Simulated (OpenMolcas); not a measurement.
# Ni²⁺ among point charges: CASSCF and CASPT2 levels and susceptibility

Aim: the splitting of the states of Ni²⁺ in the field of 3 point charges, its lowest levels with spin-orbit coupling and its magnetic susceptibility.

Method: state-averaged CASSCF and CASPT2, spin-orbit coupling by RASSI with atomic mean-field integrals. Code: OpenMolcas 26.06.

## (1) The atom as given

| Property | Result |
| --- | --- |
| Species | Ni²⁺ (nickel, Z = 28, 26 electrons) |
| Basis | ANO-RCC-VDZP [5s4p2d1f], 34 functions |
| Scalar Hamiltonian | DKH2, point nucleus |
| Inactive shells | 1s 2s 2p 3s 3p |
| Active space | 8 electrons in 5 orbitals (3d) |
| Some configurations of this space | 3d8 |
| Orbitals | optimised for each spin and parity, averaged over all roots |

The outer shells:

3d8
```
3d [↑↓][↑↓][↑↓][↑ ][↑ ]
```

The ion sits among 3 point charges of -0.98 e arranged as a planar triangle (D3h), 1.76 Å from the ion.

The work runs as a chain of OpenMolcas steps in one folder; each step below is one input file. Labels, J, g values, rates, χT and fits are worked out afterwards by a script from the matrices that RASSI stores.

## (2) GATEWAY and SEWARD: basis and integrals

Contents of a.inp:

```
&GATEWAY
Coord
1

Ni 0.0 0.0 0.0
Basis=ANO-RCC-VDZP
Group=NoSym
NoMove
AngMom=0.0 0.0 0.0
AMFI
XField
3 Angstrom 0
1.760000 0.000000 0.000000 -0.980000
-0.880000 1.524205 0.000000 -0.980000
-0.880000 -1.524205 0.000000 -0.980000
&SEWARD
```

The run is started by

```console
$ OMP_NUM_THREADS=1 MOLCAS_MEM=1689 MOLCAS_PROJECT=a pymolcas a.inp > a.log
```

The program printed:

```text
Basis set label: NI.ANO-RCC...5S4P2D1F.

      Electronic valence basis set:
      ------------------
      Associated Effective Charge  28.000000 au
      Associated Actual Charge     28.000000 au
      Nuclear Model: Point charge

      Shell  nPrim  nBasis  Cartesian Spherical Contaminant
         s      21       5        X
         p      15       4        X
         d      10       2                 X
         f       6       1                 X
                  Relativistic Douglas-Kroll-Hess integrals:
                    - DKH order of Hamiltonian: 2
                    - DKH order of Properties : 0
                  Atomic mean-field integrals
```

## (3) CASSCF: triplets, 10 roots

Contents of a.inp:

```
&RASSCF
FileOrb=start.orb
Symmetry=1
Spin=3
nActEl=8 0 0
Inactive=9
Ras2=5
CIRoot=10 10 1
SDav=10
CIMx=300
Iter=120 100
PrWF=0.3
OrbListing=Nothing
MaxOrb=0
>>> COPY $Project.JobIph JOB001
```

start.orb holds the contracted functions of the basis, ordered by shell, or the orbitals of the step before.

The program printed:

```text
Wave function specifications:
      -----------------------------

      Number of closed shell electrons          18
      Number of electrons in active shells       8
      Max number of holes in RAS1 space          0
      Max nr of electrons in RAS3 space          0
      Number of inactive orbitals                9
      Number of active orbitals                  5
      Number of secondary orbitals              20
      Spin quantum number                      1.0
      State symmetry                             1
Orbital specifications:
      -----------------------

      Symmetry species                           1
                                                 a
      Frozen orbitals                            0
      Inactive orbitals                          9
      Active orbitals                            5
      RAS1 orbitals                              0
      RAS2 orbitals                              5
      RAS3 orbitals                              0
      Secondary orbitals                        20
      Deleted orbitals                           0
      Number of basis functions                 34
      Number of CSFs                            10
      Number of root(s) required                10
      Iter CI   SX   CI       RASSCF       Energy    max ROT     max BLB   max BLB  Level Ln srch  Step   QN
          iter iter root      energy       change     param      element    value   shift minimum  type update
 Nr of preliminary CI iterations:   1
      Total energies have been shifted. Add                -1000.00 au
        1   1    7    0  -519.84937631    0.00E+00  -9.10E-02   14  27 1  3.31E-01*  0.00   0.00    SX    NO
        2   1    8    0  -519.87681603   -2.74E-02* -7.14E-02    9  22 1  2.88E-01*  0.08   0.00    SX    NO
        3   1    7    0  -519.88641446   -9.60E-03* -6.58E-02    7  20 1 -2.44E-01*  0.00   0.00    SX    NO
        4   1    8    0  -519.89273489   -6.32E-03* -6.26E-02    9  22 1  2.29E-01*  0.05   0.00    SX    NO
        5   1    7    0  -519.89587551   -3.14E-03* -2.67E-02    7  20 1 -2.19E-01*  0.00   0.51    LS   YES
        6   1    7    0  -519.93346045   -3.76E-02* -4.26E-03    7  20 1 -2.61E-02*  0.00   1.14    QN   YES
        7   1    6    0  -519.93405579   -5.95E-04* -1.33E-03   12  25 1 -2.23E-03*  0.00   0.93    QN   YES
        8   1    5    0  -519.93406205   -6.25E-06*  5.85E-04   12  15 1 -4.41E-04*  0.00   1.18    QN   YES
        9   1    5    0  -519.93406249   -4.49E-07*  1.20E-04   11  24 1  1.06E-04*  0.00   1.19    QN   YES
       10   1    4    0  -519.93406252   -2.13E-08*  3.92E-06   11  24 1  1.71E-05   0.00   1.06    QN   YES
       11   1    3    0  -519.93406252   -2.22E-10  -1.00E-06   11  24 1  1.64E-06   0.00   1.12    QN   YES
      Convergence after 11 iterations
       12   1    3    0  -519.93406252   -8.64E-12  -1.00E-06   12  25 1 -4.77E-07   0.00   1.12    QN   YES
      Natural orbitals and occupation numbers for root  1
      sym 1:   1.500000   1.500000   2.000000   1.500000   1.500000
      Natural orbitals and occupation numbers for root  2
      sym 1:   1.500000   1.500000   2.000000   1.500000   1.500000
      Natural orbitals and occupation numbers for root  3
      sym 1:   2.000000   2.000000   1.000000   2.000000   1.000000
::    RASSCF root number  1 Total energy:  -1519.96771690
::    RASSCF root number  2 Total energy:  -1519.96770364
::    RASSCF root number  3 Total energy:  -1519.96235442
::    RASSCF root number  4 Total energy:  -1519.96235442
::    RASSCF root number  5 Total energy:  -1519.95857990
::    RASSCF root number  6 Total energy:  -1519.95761637
::    RASSCF root number  7 Total energy:  -1519.95761637
::    RASSCF root number  8 Total energy:  -1519.88786074
::    RASSCF root number  9 Total energy:  -1519.85941121
::    RASSCF root number 10 Total energy:  -1519.85941121
```

## (4) Reference wave functions, singlets, 15 roots

Contents of a.inp:

```
&RASSCF
FileOrb=start.orb
Symmetry=1
Spin=1
nActEl=8 0 0
Inactive=9
Ras2=5
CIRoot=15 15 1
SDav=15
CIMx=300
Iter=120 100
PrWF=0.3
OrbListing=Nothing
MaxOrb=0
>>> COPY $Project.JobIph JOB002
```

The run is started by

```console
$ OMP_NUM_THREADS=1 MOLCAS_MEM=1689 MOLCAS_PROJECT=a pymolcas a.inp > a.log
```

The program printed:

```text
Wave function specifications:
      -----------------------------

      Number of closed shell electrons          18
      Number of electrons in active shells       8
      Max number of holes in RAS1 space          0
      Max nr of electrons in RAS3 space          0
      Number of inactive orbitals                9
      Number of active orbitals                  5
      Number of secondary orbitals              20
      Spin quantum number                      0.0
      State symmetry                             1
Orbital specifications:
      -----------------------

      Symmetry species                           1
                                                 a
      Frozen orbitals                            0
      Inactive orbitals                          9
      Active orbitals                            5
      RAS1 orbitals                              0
      RAS2 orbitals                              5
      RAS3 orbitals                              0
      Secondary orbitals                        20
      Deleted orbitals                           0
      Number of basis functions                 34
      Number of CSFs                            15
      Number of root(s) required                15
      Iter CI   SX   CI       RASSCF       Energy    max ROT     max BLB   max BLB  Level Ln srch  Step   QN
          iter iter root      energy       change     param      element    value   shift minimum  type update
 Nr of preliminary CI iterations:   1
      Total energies have been shifted. Add                -1000.00 au
        1   1    6    0  -519.84953345    0.00E+00   3.47E-03   12  25 1 -1.09E-02*  0.00   0.00    SX    NO
        2   1    6    0  -519.84957639   -4.29E-05* -3.02E-03    9  20 1 -1.21E-02*  0.00   0.00    SX    NO
        3   1    6    0  -519.84956996    6.43E-06* -3.24E-03    8  21 1  1.07E-02*  0.00   0.00    SX    NO
        4   1    6    0  -519.84956081    9.15E-06* -3.37E-03    8  21 1 -1.15E-02*  0.00   0.00    SX    NO
        5   1    6    0  -519.84955157    9.24E-06* -2.43E-03    8  21 1  1.20E-02*  0.00   0.49    SX   YES
        6   1    6    0  -519.84964959   -9.80E-05* -7.09E-04    8  21 1 -4.96E-03*  0.00   0.71    QN   YES
        7   1    4    0  -519.84966998   -2.04E-05* -3.89E-06   12  25 1  2.46E-05   0.00   1.01    QN   YES
        8   1    3    0  -519.84966998   -6.13E-10  -3.08E-07    7  22 1  5.80E-07   0.00   1.00    QN   YES
      Convergence after  8 iterations
        9   1    3    0  -519.84966998   -4.55E-12  -3.08E-07   12  15 1 -1.24E-07   0.00   1.00    QN   YES
      Natural orbitals and occupation numbers for root  1
      sym 1:   1.299434   1.846493   1.708148   1.846493   1.299433
      Natural orbitals and occupation numbers for root  2
      sym 1:   1.526260   1.473740   2.000000   1.526260   1.473740
      Natural orbitals and occupation numbers for root  3
      sym 1:   1.526260   1.526260   2.000000   1.473740   1.473740
::    RASSCF root number  1 Total energy:  -1519.89983275
::    RASSCF root number  2 Total energy:  -1519.89246570
::    RASSCF root number  3 Total energy:  -1519.89246570
::    RASSCF root number  4 Total energy:  -1519.88325985
::    RASSCF root number  5 Total energy:  -1519.88325985
::    RASSCF root number  6 Total energy:  -1519.87781862
::    RASSCF root number  7 Total energy:  -1519.87781862
::    RASSCF root number  8 Total energy:  -1519.85386982
::    RASSCF root number  9 Total energy:  -1519.85379764
::    RASSCF root number 10 Total energy:  -1519.83602053
::    RASSCF root number 11 Total energy:  -1519.83602053
::    RASSCF root number 12 Total energy:  -1519.82753393
::    RASSCF root number 13 Total energy:  -1519.82753393
::    RASSCF root number 14 Total energy:  -1519.82491665
::    RASSCF root number 15 Total energy:  -1519.67843566
```

## (5) RASSI: spin-orbit coupling between the states

Contents of a.inp:

```
&RASSI
NrOfJobIphs=2 10 15
1 2 3 4 5 6 7 8 9 10
1 2 3 4 5 6 7 8 9 10 11 12 13 14 15
IphNames
JOB001
JOB002
EJob
SpinOrbit
DIPRint=1.0
SOCoupling=1000.0
Subsets=2
Property=9
'ANGMOM' 1 'ANGMOM' 2 'ANGMOM' 3 'MLTPL  1' 1 'MLTPL  1' 2 'MLTPL  1' 3
'AMFI' 1 'AMFI' 2 'AMFI' 3
SOProperty=3
'ANGMOM' 1 'ANGMOM' 2 'ANGMOM' 3
```

The program printed:

```text
SPIN-FREE ENERGIES:
  (Shifted by EMIN (a.u.) =      -1519.9677168972)

 SF State       Relative EMIN(au)   Rel lowest level(eV)    D:o, cm**(-1)      L_eff

     1             0.0000000000        0.0000000000              0.0000         3.0
     2             0.0000132599        0.0003608213              2.9102         3.0
     3             0.0053624743        0.1459203606           1176.9271         3.0
     4             0.0053624775        0.1459204472           1176.9278         3.0
     5             0.0091370007        0.2486304565           2005.3399         2.9
     6             0.0101005303        0.2748494317           2216.8102         3.0
     7             0.0101005312        0.2748494571           2216.8104         3.0
    11             0.0678841455        1.8472217035          14898.8478         2.0
    12             0.0752512002        2.0476894754          16515.7294         2.1
    13             0.0752512009        2.0476894942          16515.7296         2.1
     8             0.0798561609        2.1729968389          17526.4015         1.3
    14             0.0844570439        2.2981932431          18536.1786         2.1
    15             0.0844570462        2.2981933066          18536.1791         2.1
    16             0.0898982807        2.4462568380          19730.3920         4.0
    17             0.0898982807        2.4462568380          19730.3920         4.0
     9             0.1083056868        2.9471478759          23770.3507         1.1
    10             0.1083056886        2.9471479256          23770.3511         1.1
    18             0.1138470759        3.0979367562          24986.5450         4.0
    19             0.1139192545        3.0999008343          25002.3864         4.0
    20             0.1316963674        3.5836407198          28904.0117         3.9
    21             0.1316963681        3.5836407396          28904.0118         3.9
    22             0.1401829671        3.8145728630          30766.6050         4.0
    23             0.1401829686        3.8145729024          30766.6053         4.0
    24             0.1428002463        3.8857926568          31341.0314         4.0
    25             0.2892812412        7.8717435892          63489.8938         0.1
     Dipole printing threshold changed to   1.00000000E+00

++ Dipole transition strengths (spin-free states):
   -----------------------------------------------
     for osc. strength at least  1.00000000E+00

  ( Max oscillator strength is only    1.5546943198422899E-005 )
--
Eigenvalues of complex Hamiltonian:
   -----------------------------------
  (Shifted by EMIN (a.u.) =      -1519.9677168972)

 SO State       Relative EMIN(au)   Rel lowest level(eV)    D:o, cm**(-1)     J-value

     1            -0.0048440064        0.0000000000              0.0000         1.6
     2            -0.0048440064        0.0000000000              0.0000         1.6
     3            -0.0018680638        0.0809795240            653.1439         2.6
     4            -0.0018590649        0.0812243956            655.1189         2.6
     5             0.0014312939        0.1707596190           1377.2692         3.2
     6             0.0014312967        0.1707596954           1377.2698         3.2
     7             0.0039483852        0.2392531644           1929.7069         1.7
     8             0.0039525901        0.2393675844           1930.6298         1.7
     9             0.0043255543        0.2495164576           2012.4860         3.8
    10             0.0043255552        0.2495164826           2012.4862         3.8
    11             0.0049381231        0.2661853048           2146.9293         3.9
    12             0.0058308609        0.2904779368           2342.8626         2.1
    13             0.0058308626        0.2904779820           2342.8629         2.1
    14             0.0087583610        0.3701392736           2985.3746         2.8
    15             0.0087583619        0.3701392983           2985.3748         2.8
    16             0.0109625153        0.4301173679           3469.1305         2.0
    17             0.0109625174        0.4301174227           3469.1310         2.0
    18             0.0117226799        0.4508024994           3635.9674         3.0
    19             0.0142457861        0.5194597169           4189.7252         1.9
    20             0.0142457870        0.5194597415           4189.7254         1.9
    21             0.0152638061        0.5471614523           4413.1547         2.0
    22             0.0675521139        1.9699987919          15889.1118         2.0
    23             0.0733704307        2.1283232584          17166.0848         1.8
    24             0.0733704312        2.1283232720          17166.0849         1.8
    25             0.0804208137        2.3201739536          18713.4650         1.8
    26             0.0818442516        2.3589076717          19025.8735         1.6
    27             0.0818442518        2.3589076767          19025.8735         1.6
    28             0.0838853982        2.4144500993          19473.8534         1.2
    29             0.0838854004        2.4144501592          19473.8538         1.2
    30             0.0900024631        2.5809039147          20816.3939         1.6
    31             0.0900024631        2.5809039148          20816.3939         1.6
    32             0.1075340716        3.0579632863          24664.1372         1.1
    33             0.1075340718        3.0579632899          24664.1373         1.1
    34             0.1085663180        3.0860521397          24890.6891         1.3
    35             0.1085663198        3.0860521891          24890.6895         1.3
    36             0.1098803690        3.1218092909          25179.0900         1.1
    37             0.1099022692        3.1224052252          25183.8965         1.0
    38             0.1139324561        3.2320721986          26068.4203         2.8
    39             0.1140045785        3.2340347470          26084.2493         2.8
    40             0.1318342159        3.7192038988          29997.4025         3.4
    41             0.1318342167        3.7192039182          29997.4026         3.4
Weights of the five most important spin-orbit-free states for each spin-orbit state.

 SO State  Total energy (au)           Spin-free states, spin, and weights
 -------------------------------------------------------------------------------------------------------
    1        -0.004844       1 1.0  0.5002    2 1.0  0.4987   16 0.0  0.0006   17 0.0  0.0005   14 0.0  0.0000
    2        -0.004844       1 1.0  0.5002    2 1.0  0.4987   17 0.0  0.0006   16 0.0  0.0005   15 0.0  0.0000
    3        -0.001868       1 1.0  0.6825    3 1.0  0.1585    4 1.0  0.1585   19 0.0  0.0006    5 1.0  0.0000
    4        -0.001859       2 1.0  0.6815    3 1.0  0.1590    4 1.0  0.1590   18 0.0  0.0006    7 1.0  0.0000
    5         0.001431       3 1.0  0.5203    2 1.0  0.1759    1 1.0  0.1752    6 1.0  0.0640    7 1.0  0.0640
    6         0.001431       4 1.0  0.5203    2 1.0  0.1759    1 1.0  0.1752    6 1.0  0.0640    7 1.0  0.0640
    7         0.003948       3 1.0  0.3413    4 1.0  0.3413    1 1.0  0.3173   19 0.0  0.0001    6 1.0  0.0000
    8         0.003953       3 1.0  0.3408    4 1.0  0.3408    2 1.0  0.3183   18 0.0  0.0001    7 1.0  0.0000
    9         0.004326       6 1.0  0.4405    5 1.0  0.2669    4 1.0  0.1460    3 1.0  0.1460   22 0.0  0.0005
   10         0.004326       7 1.0  0.4405    5 1.0  0.2669    4 1.0  0.1460    3 1.0  0.1460   23 0.0  0.0005
   11         0.004938       5 1.0  0.6301    6 1.0  0.1843    7 1.0  0.1843   11 0.0  0.0008   24 0.0  0.0004
   12         0.005831       2 1.0  0.2983    1 1.0  0.2975    4 1.0  0.1477    7 1.0  0.1269    6 1.0  0.1269
```

Time for these steps: 4.8 s (1 thread, shared host).

States without spin-orbit coupling:

```tsv
state	degeneracy	E (cm-1)	free-ion L (%)
3A1	1	0	F (100)
3A2	1	3	F (100)
3E	2	1177	F (100)
3A2	1	2005	F (91)
3E	2	2217	F (98)
1A1	1	14899	D (97)
1E	2	16516	D (98)
3A2	1	17526	P (91)
1E	2	18536	D (96)
1E	2	19730	G (100)
3E	2	23770	P (98)
1A1	1	24987	G (100)
1A2	1	25002	G (100)
1E	2	28904	G (96)
1E	2	30767	G (98)
1A1	1	31341	G (98)
1A1	1	63490	S (99)
```

With spin-orbit coupling:

```json
{"E (cm-1)": "0.0", "Degeneracy": "2", "Label": "E", "2S+1": "3", "g": "0.00 0.00 9.99"}
{"E (cm-1)": "653.1", "Degeneracy": "1", "Label": "A2", "2S+1": "3", "g": ""}
{"E (cm-1)": "655.1", "Degeneracy": "1", "Label": "A1", "2S+1": "3", "g": ""}
{"E (cm-1)": "1377", "Degeneracy": "2", "Label": "E", "2S+1": "3", "g": "0.00 0.00 3.55"}
{"E (cm-1)": "1930", "Degeneracy": "1", "Label": "A2", "2S+1": "3", "g": ""}
{"E (cm-1)": "1931", "Degeneracy": "1", "Label": "A1", "2S+1": "3", "g": ""}
{"E (cm-1)": "2012", "Degeneracy": "2", "Label": "E", "2S+1": "3", "g": "0.00 0.00 1.94"}
{"E (cm-1)": "2147", "Degeneracy": "1", "Label": "A1", "2S+1": "3", "g": ""}
{"E (cm-1)": "2343", "Degeneracy": "2", "Label": "E", "2S+1": "3", "g": "0.00 0.00 3.31"}
{"E (cm-1)": "2985", "Degeneracy": "2", "Label": "E", "2S+1": "3", "g": "0.00 0.00 1.82"}
{"E (cm-1)": "3469", "Degeneracy": "2", "Label": "E", "2S+1": "3", "g": "0.00 0.00 5.13"}
{"E (cm-1)": "3636", "Degeneracy": "1", "Label": "A2", "2S+1": "3", "g": ""}
{"E (cm-1)": "4190", "Degeneracy": "2", "Label": "E", "2S+1": "3", "g": "0.00 0.00 2.22"}
{"E (cm-1)": "4413", "Degeneracy": "1", "Label": "A1", "2S+1": "3", "g": ""}
{"E (cm-1)": "15889", "Degeneracy": "1", "Label": "A1", "2S+1": "1", "g": ""}
{"E (cm-1)": "17166", "Degeneracy": "2", "Label": "E", "2S+1": "1", "g": "0.00 0.00 2.48"}
{"E (cm-1)": "18713", "Degeneracy": "1", "Label": "A1", "2S+1": "3", "g": ""}
{"E (cm-1)": "19026", "Degeneracy": "2", "Label": "E", "2S+1": "3", "g": "0.00 0.00 3.51"}
{"E (cm-1)": "19474", "Degeneracy": "2", "Label": "E", "2S+1": "1", "g": "0.00 0.00 4.06"}
{"E (cm-1)": "20816", "Degeneracy": "2", "Label": "E", "2S+1": "1", "g": "0.00 0.00 7.98"}
{"E (cm-1)": "24664", "Degeneracy": "2", "Label": "E", "2S+1": "3", "g": "0.00 0.00 5.92"}
{"E (cm-1)": "24891", "Degeneracy": "2", "Label": "E", "2S+1": "3", "g": "0.00 0.00 2.00"}
{"E (cm-1)": "25179", "Degeneracy": "1", "Label": "A2", "2S+1": "3", "g": ""}
{"E (cm-1)": "25184", "Degeneracy": "1", "Label": "A1", "2S+1": "3", "g": ""}
```

Labels of spin-orbit levels are those of the rotation subgroup (D3 for D3h). Principal g values are given for doublets only; a zero marks a field direction without first-order Zeeman splitting.

Powder χT (cm³ K/mol): 3.13 at 2 K, 3.13 at 5 K, 3.14 at 10 K, 3.16 at 20 K, 3.21 at 50 K, 3.31 at 100 K, 3.40 at 150 K, 3.47 at 200 K, 3.54 at 250 K, 3.58 at 300 K.

[end of part 1 of 2]

Timing: of two timed runs behind this, the shorter needed 1.9 s of wall time and the longer 4.8 s, on one thread (processor not recorded).
